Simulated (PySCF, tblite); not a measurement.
# CH₈Ge₂N₂Si: geometry, infrared bands and NMR shifts

Aim: predict the infrared bands and NMR shifts of CH₈Ge₂N₂Si (`N#C[Si](N)([GeH3])[GeH3]`).

The runs use tblite 0.8.0 and PySCF 2.14.0, with density-fitted response routines of our own; the level of theory stands in each step. All values are computed, except where a source is named. Atoms are numbered from 0 throughout.

## (1) Starting geometry

14 atoms, charge 0, multiplicity 1; geometry from: force field or distance geometry start.

Bonds of the start (Å): N0–C1 1.18, C1–Si2 1.80, Si2–N3 1.83, Si2–Ge4 2.29, Si2–Ge5 2.31, N3–H6 1.04, N3–H7 1.04, Ge4–H8 1.56, Ge4–H9 1.53, Ge4–H10 1.56, Ge5–H11 1.55, Ge5–H12 1.58, Ge5–H13 1.53.

## (2) Optimising the geometry with GFN2-xTB

The job: settings as JSON, then the geometry in Å.

```
{"job": {"kind": "relax", "xc": "GFN2-xTB", "basis": "xTB"}, "charge": 0, "multiplicity": 1}
N      0.102300     0.927100     3.054100
C      0.073600     0.680000     1.900500
Si     0.078400     0.278100     0.145200
N      0.036300     1.836200    -0.805500
Ge     1.913800    -0.986100    -0.375400
Ge    -1.926600    -0.763300    -0.346600
H      0.752600     2.447900    -0.362600
H     -0.930800     2.214400    -0.720200
H      3.105200     0.009900    -0.517500
H      1.722500    -1.851000    -1.622400
H      2.335700    -1.924400     0.800100
H     -2.796500     0.146700    -1.246800
H     -2.732300    -0.855500     1.008700
H     -1.734900    -2.160700    -0.933600
```

Command:

```sh
$ OMP_NUM_THREADS=1 python probes_run.py task.json out
```

The driver reads the jobs from task.json and runs them one after another.

**Question.** This job is followed by: GFN2-xTB harmonic vibrations, gas phase; GIAO PBE0/pcSseg-1 NMR shielding, non-relativistic, gas phase. Predict these results of the whole session: strongest single infrared mode (GFN2-xTB); zero-point energy (GFN2-xTB); ¹³C shifts against TMS (PBE0/pcSseg-1); ¹H shifts against TMS (PBE0/pcSseg-1, means over atoms taken as alike); ¹⁵N shifts against NH3 (PBE0/pcSseg-1); ²⁹Si shifts against TMS (PBE0/pcSseg-1); ⁷³Ge shifts against GeMe4 (PBE0/pcSseg-1, means over atoms taken as alike).

**Answer**, as computed:

| quantity | value |
| --- | --- |
| strongest single infrared mode (GFN2-xTB) | 774 cm⁻¹, 938 km/mol |
| zero-point energy (GFN2-xTB) | 49.1 kcal/mol |
| ¹³C shifts against TMS (PBE0/pcSseg-1) | 127.9 ppm |
| ¹H shifts against TMS (PBE0/pcSseg-1, means over atoms taken as alike) | 3.38, 0.87 ppm |
| ¹⁵N shifts against NH3 (PBE0/pcSseg-1) | 360.8, 20.0 ppm |
| ²⁹Si shifts against TMS (PBE0/pcSseg-1) | -50.5 ppm |
| ⁷³Ge shifts against GeMe4 (PBE0/pcSseg-1, means over atoms taken as alike) | -347 ppm |

What this shows: Relaxing lowered the energy by 0.668 eV in 60 steps; the close pair that moved most is Si2–N3, from 1.826 to 1.720 Å. All 36 modes are real, so the xTB geometry is a minimum. The strongest single mode, at 774 cm⁻¹, is spread over many atoms; the largest shares are those of H6, H7. GFN2-xTB is a fitted tight-binding method: band positions and strengths are rough. Its intensities can rank the bands wrongly. At PBE0/pcSseg-1: The widest tensor belongs to N0: span 544 ppm, with a paramagnetic part of -431 ppm. Spin-orbit coupling is left out, which matters for shieldings and couplings at and beside the heavy atoms.

Wall-clock with 14 atoms in the input: PBE0/pcSseg-1 NMR shielding in PySCF, 25 s, on one thread of Intel Xeon 6975P-C. The hosts were shared with other jobs.
